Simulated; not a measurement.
# CH5B2FO: harmonic frequencies at the relaxed geometry

At which frequencies does CH5B2FO vibrate? Wanted for CH5B2FO: harmonic frequencies at the relaxed geometry. SMILES: BB(F)OC.

All numbers are computed with an electronic-structure code, driven from Python. Level of theory: PBE/def2-SVP.

## 1. The structure

Bond lengths: B1–B2 1.614 Å, B2–F3 1.416 Å, B2–O4 1.415 Å, O4–C5 1.383 Å, B1–H6 1.251 Å, B1–H7 1.182 Å, C5–H8 1.128 Å, C5–H9 1.145 Å, C5–H10 1.134 Å. Angles: B1–B2–F3 117.7°, B1–B2–O4 123.7°, F3–B2–O4 118.4°, B2–B1–H6 119.4°, B2–B1–H7 123.9°, H6–B1–H7 116.6°, B2–O4–C5 112.2°, O4–C5–H8 113.2°, O4–C5–H9 113.3°, O4–C5–H10 110.6°, H8–C5–H9 107.3°, H8–C5–H10 108.4°, H9–C5–H10 103.4°.

The script holds or builds the structure itself.

## 2. Script

The input, run_freq.py:

```python
import itertools
import warnings

import dft as az
from ase.data import atomic_numbers, covalent_radii
import numpy as np

BASIS_SET = 'def2-SVP'
FUNCTIONAL = 'PBE'

GEOMETRY = '''
B     0.13940    0.32580   -1.83490
B     0.47160   -0.59190   -0.54990
F     1.76240   -1.16740   -0.46700
O    -0.47140   -0.90370    0.45810
C    -0.45100    0.01120    1.49470
H    -0.99490    0.84170   -1.94460
H     0.93120    0.60690   -2.66640
H    -0.62990    1.07170    1.15570
H    -1.21580   -0.21790    2.31530
H     0.54150   -0.02750    2.04180
'''


def main() -> None:
    warnings.simplefilter('ignore', az.DeckWarning)

    molecule = az.Crystal.molecule()
    for line in GEOMETRY.strip().splitlines():
        symbol, *xyz = line.split()
        molecule = molecule.atom(symbol, [float(v) for v in xyz])

    calculation = molecule.calculation()
    calculation = calculation.basis(gaussian=BASIS_SET)
    calculation = calculation.functional(FUNCTIONAL)
    symbols = [site.symbol for site in molecule.cartesian_sites]
    start = np.array([site.position_ang for site in molecule.cartesian_sites], dtype=float)
    data = calculation.relax(force_tolerance=0.003).run().report
    end = np.array(data['positions_ang'])

    radius = [covalent_radii[atomic_numbers[s]] for s in symbols]
    span = lambda where, i, j: np.linalg.norm(where[i] - where[j])
    bonded = [(i, j) for i, j in itertools.combinations(range(len(symbols)), 2) if min(span(start, i, j), span(end, i, j)) < 1.2 * (radius[i] + radius[j])]
    print('pair        before    after (A)')
    for i, j in bonded:
        print(f'{symbols[i]}{i}-{symbols[j]}{j}'.ljust(10), f'{span(start, i, j):8.4f} {span(end, i, j):8.4f}')
    for first, second in list(itertools.combinations(bonded, 2)):
        shared = set(first) & set(second)
        if shared and symbols[(j := shared.pop())] != 'H':
            i, k = sorted((set(first) | set(second)) - {j})
            u, v = end[i] - end[j], end[k] - end[j]
            angle = np.degrees(np.arccos(np.clip(u @ v / np.linalg.norm(u) / np.linalg.norm(v), -1, 1)))
            print(f'final angle {symbols[i]}{i}-{symbols[j]}{j}-{symbols[k]}{k}: {angle:.2f} deg')

    minimum = az.Crystal.molecule()
    for symbol, place in zip(symbols, end):
        minimum = minimum.atom(symbol, place.tolist())
    vibrating = (
        minimum.calculation()
        .basis(gaussian=BASIS_SET)
        .functional(FUNCTIONAL)
        .phonons(temperatures=(100, 500, 100))
    )
    vib = vibrating.run().report['vibrations']
    sums = vib['harmonic_sums']
    modes = [m['omega_inv_cm'] for m in sums['modes_at_gamma'] if m['rigid_motion'] == 'no']
    for number, w in enumerate(modes, start=1):
        print(f'mode {number:2d} {w:9.1f} 1/cm {w / 8065.544 * 1000:8.2f} meV')
    print('imaginary modes:', sum(w < 0 for w in modes), ' zero-point energy:', round(sums['zero_point_energy_ev'], 4), 'eV')
    print('T (K)   F_vib (eV)   S_vib (meV/K)   C_vib (meV/K)')
    for row in zip(sums['temperatures_k'], sums['vibrational_free_energy_ev'], vib['entropy_ev_per_k'], vib['heat_capacity_ev_per_k']):
        print(f'{row[0]:6.1f} {row[1]:11.4f} {1000 * row[2]:13.4f} {1000 * row[3]:15.4f}')


if __name__ == '__main__':
    main()
```

## 3. The run

Started as:

```sh
$ python run_freq.py
```

Output:

```text
pair        before    after (A)
B0-B1        1.6136   1.7067
B0-H5        1.2509   1.2194
B0-H6        1.1821   1.2194
B1-F2        1.4157   1.3480
B1-O3        1.4151   1.3600
O3-C4        1.3828   1.4165
C4-H7        1.1276   1.1153
C4-H8        1.1449   1.1098
C4-H9        1.1340   1.1098
final angle B1-B0-H5: 122.29 deg
final angle B1-B0-H6: 122.28 deg
final angle B0-B1-F2: 118.91 deg
final angle B0-B1-O3: 125.85 deg
final angle H5-B0-H6: 115.41 deg
final angle F2-B1-O3: 115.24 deg
final angle B1-O3-C4: 121.24 deg
final angle O3-C4-H7: 112.81 deg
final angle O3-C4-H8: 109.70 deg
final angle O3-C4-H9: 109.71 deg
final angle H7-C4-H8: 108.07 deg
final angle H7-C4-H9: 108.07 deg
final angle H8-C4-H9: 108.36 deg
mode  1      75.7 1/cm     9.39 meV
mode  2     122.6 1/cm    15.20 meV
mode  3     160.8 1/cm    19.93 meV
mode  4     202.3 1/cm    25.08 meV
mode  5     284.7 1/cm    35.29 meV
mode  6     360.5 1/cm    44.70 meV
mode  7     460.7 1/cm    57.12 meV
mode  8     678.3 1/cm    84.10 meV
mode  9     755.8 1/cm    93.71 meV
mode 10     894.4 1/cm   110.89 meV
mode 11    1047.6 1/cm   129.88 meV
mode 12    1111.4 1/cm   137.80 meV
mode 13    1139.4 1/cm   141.27 meV
mode 14    1141.5 1/cm   141.52 meV
mode 15    1284.5 1/cm   159.26 meV
mode 16    1354.4 1/cm   167.92 meV
mode 17    1402.5 1/cm   173.89 meV
mode 18    1428.1 1/cm   177.06 meV
mode 19    1455.2 1/cm   180.42 meV
mode 20    2506.7 1/cm   310.79 meV
mode 21    2583.1 1/cm   320.27 meV
mode 22    2918.8 1/cm   361.89 meV
mode 23    3020.0 1/cm   374.43 meV
mode 24    3052.8 1/cm   378.50 meV
imaginary modes: 0  zero-point energy: 1.8252 eV
T (K)   F_vib (eV)   S_vib (meV/K)   C_vib (meV/K)
 100.0      1.8184        0.1921          0.2894
 200.0      1.7853        0.4641          0.5062
 300.0      1.7267        0.7052          0.6967
 400.0      1.6447        0.9315          0.8828
 500.0      1.5407        1.1466          1.0467
```

Wall time 2.6 min (1 thread of Arm Neoverse V2, shared host); peak memory 0.22 GiB.

## 4. The runs side by side

The 2 runs, in the order started:

```
run  kind of run  energy from run 2 (eV)  SCF cycles in all  CPU time (s)
  1   relaxation                  0.0000                220            75
  2      phonons                  0.0000                378            82
```

## 5. Path of the relaxation of run 1

Relaxation path:

```
step  E - E(step 1) (eV)  largest force component (eV/Å)
   1              0.0000                          2.8592
   2             -0.3221                          1.4468
   3             -0.4476                          0.6199
   4             -0.5143                          0.4824
   5             -0.6524                          0.6979
   6             -0.7816                          0.8946
   7             -0.9351                          0.5753
   8             -1.0100                          0.3193
   9             -1.0572                          0.1546
  10             -1.0380                          0.8017
  11             -1.0693                          0.0898
  12             -1.0774                          0.0836
  13             -1.0827                          0.2043
  14             -1.0879                          0.1452
  15             -1.0894                          0.0713
  16             -1.0894                          0.0837
  17             -1.0891                          0.1282
  18             -1.0901                          0.0137
  19             -1.0905                          0.0059
  20             -1.0907                          0.0388
  21             -1.0908                          0.0472
  22             -1.0910                          0.0043
  23             -1.0910                          0.0020
  24             -1.0910                          0.0175
  25             -1.0910                          0.0145
  26             -1.0911                          0.0032
  27             -1.0911                          0.0025
```

Step 1 is the start. Steps 10, 17 were tried and not accepted.

Before: Bond lengths: B1–B2 1.614 Å, B2–F3 1.416 Å, B2–O4 1.415 Å, O4–C5 1.383 Å, B1–H6 1.251 Å, B1–H7 1.182 Å, C5–H8 1.128 Å, C5–H9 1.145 Å, C5–H10 1.134 Å. Angles: B1–B2–F3 117.7°, B1–B2–O4 123.7°, F3–B2–O4 118.4°, B2–B1–H6 119.4°, B2–B1–H7 123.9°, H6–B1–H7 116.6°, B2–O4–C5 112.2°, O4–C5–H8 113.2°, O4–C5–H9 113.3°, O4–C5–H10 110.6°, H8–C5–H9 107.3°, H8–C5–H10 108.4°, H9–C5–H10 103.4°.

After: Bond lengths: B1–B2 1.707 Å, B2–F3 1.348 Å, B2–O4 1.360 Å, O4–C5 1.417 Å, B1–H6 1.219 Å, B1–H7 1.219 Å, C5–H8 1.115 Å, C5–H9 1.110 Å, C5–H10 1.110 Å. Angles: B1–B2–F3 118.9°, B1–B2–O4 125.8°, F3–B2–O4 115.2°, B2–B1–H6 122.3°, B2–B1–H7 122.3°, H6–B1–H7 115.4°, B2–O4–C5 121.2°, O4–C5–H8 112.8°, O4–C5–H9 109.7°, O4–C5–H10 109.7°, H8–C5–H9 108.1°, H8–C5–H10 108.1°, H9–C5–H10 108.4°.

## 6. Harmonic frequencies

Frequencies (cm⁻¹; negative: imaginary): 76, 123, 161, 202, 285, 361, 461, 678, 756, 894, 1048, 1111, 1139, 1141, 1285, 1354, 1403, 1428, 1455, 2507, 2583, 2919, 3020, 3053.

## 7. Outcome

| quantity | value |
| --- | --- |
| runs compared | 2 |
| moves of the relaxation of run 1 | 24 |
| energy gained in run 1 | 1.091 eV |
| last largest force component of run 1 | 0.0025 eV/Å |
| highest frequency | 3053 cm⁻¹ |
| imaginary modes | 0 |
| zero-point energy | 1.825 eV |

In words: Run 1: After 24 moves the largest shift is 1.172 Å, of atom 3 (F). So large a move can change the bonding: the results belong to the relaxed structure. All frequencies are real, so the geometry is a minimum. The values are harmonic; measured fundamentals also hold anharmonic shifts, mostly downward for stretches. What to keep in mind:
- The frequencies are harmonic and unscaled, in a modest basis.
- The result belongs to the one conformer reached from this start, and soft torsions count as harmonic oscillators.
